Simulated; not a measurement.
This script for a rigid scan of one bond length of H3PSe, SMILES P[SeH] with the program's Python interface holds a mistake.

Input file `h3pse.xyz`:
```text
5

P    -0.68490   -0.37040    0.53290
Se    1.28340    0.64560    0.07270
H    -0.18780   -1.63280    0.75820
H    -0.94340   -0.59160   -0.88000
H     0.58260    1.87560   -0.52520
```

Script `scan.py`:
```python
# -*- coding: utf-8 -*-
"""Stretching a bond of H3PSe, the rest held rigid."""

import dft
import matplotlib.pyplot as plt
import numpy as np


def main():
    geometry = dft.Crystal.molecule_from_extxyz("h3pse.xyz")

    symbols = [site.symbol for site in geometry.cartesian_sites]
    start = np.array([site.position_ang for site in geometry.cartesian_sites])
    axis = (start[2] - start[0]) / np.linalg.norm(start[2] - start[0])
    moving = [2]
    lengths, energies = [1.21, 1.265, 1.32, 1.375, 1.43, 1.485, 1.54, 1.623], []
    for length in lengths:
        xyz = start.copy()
        xyz[moving] += (length - np.linalg.norm(start[2] - start[0])) * axis
        point = dft.Crystal.molecule()
        for symbol, place in zip(symbols, xyz):
            point = point.atom(symbol, place.tolist())
        job = point.calculation().basis(gaussian="def2-SVP").correlation("CCSD(T)").charge(0.5)
        summary = job.run().report
        energies.append(summary["free_energy_ev"])
        print(f"r = {length:6.3f} A  E = {energies[-1]:.5f} eV  <S^2> = {abs(summary['mean_field']['state']['spin_squared']):.3f}")

    # quartic fit about the minimum
    fit = np.polynomial.Polynomial.fit(lengths, np.array(energies) - min(energies), 4).convert()
    roots = [r.real for r in fit.deriv().roots() if abs(r.imag) < 1e-9 and fit.deriv(2)(r.real) > 0]
    r_e = min(roots, key=lambda r: abs(r - lengths[int(np.argmin(energies))]))
    print(f"minimum of the fit at {r_e:.4f} A, force constant {fit.deriv(2)(r_e):.2f} eV/A^2")
    plt.figure(figsize=(4.5, 3))
    plt.plot(lengths, np.array(energies) - min(energies), "o-")
    plt.xlabel("bond length (A)")
    plt.ylabel("E - E(min) (eV)")
    plt.tight_layout()
    plt.savefig("scan.png", dpi=100)


if __name__ == "__main__":
    main()
```

```console
$ python scan.py
Traceback (most recent call last):
  File "scan.py", line 42, in <module>
    main()
    ~~~~^^
  File "scan.py", line 24, in main
    summary = job.run().report
              ~~~~~~~^^
  ...
dft.RefusalError: invalid value for `total_charge`: a molecule in open space takes a whole number
```
(Library frames cut from the traceback.)

What is wrong, and how is it mended?

The fault: a molecule's charge must be whole. The correction:

```diff
--- before
+++ after
@@ -22,3 +22,3 @@
             point = point.atom(symbol, place.tolist())
-        job = point.calculation().basis(gaussian="def2-SVP").correlation("CCSD(T)").charge(0.5)
+        job = point.calculation().basis(gaussian="def2-SVP").correlation("CCSD(T)")
         summary = job.run().report
```

After the fix:

```console
$ python scan.py
r =  1.210 A  E = -74621.54904 eV  <S^2> = 0.000
r =  1.265 A  E = -74621.89893 eV  <S^2> = 0.000
r =  1.320 A  E = -74622.11229 eV  <S^2> = 0.000
r =  1.375 A  E = -74622.21950 eV  <S^2> = 0.000
r =  1.430 A  E = -74622.24477 eV  <S^2> = 0.000
r =  1.485 A  E = -74622.20746 eV  <S^2> = 0.000
r =  1.540 A  E = -74622.12291 eV  <S^2> = 0.000
r =  1.623 A  E = -74621.93224 eV  <S^2> = 0.000
minimum of the fit at 1.4220 A, force constant 21.35 eV/A^2
```

Notes:
- Total energies depend on the basis set; only differences at equal settings carry meaning.
- The rest of the molecule is held rigid at a force-field or estimated start geometry, and the basis set is modest; single-reference methods fail as a bond breaks.
- The orbitals are restricted, so S² is zero by construction.
- S² is that of the Hartree-Fock reference.
- Finished in 12 s on 1 thread of Arm Neoverse V2 (shared host), peak memory 0.25 GiB.
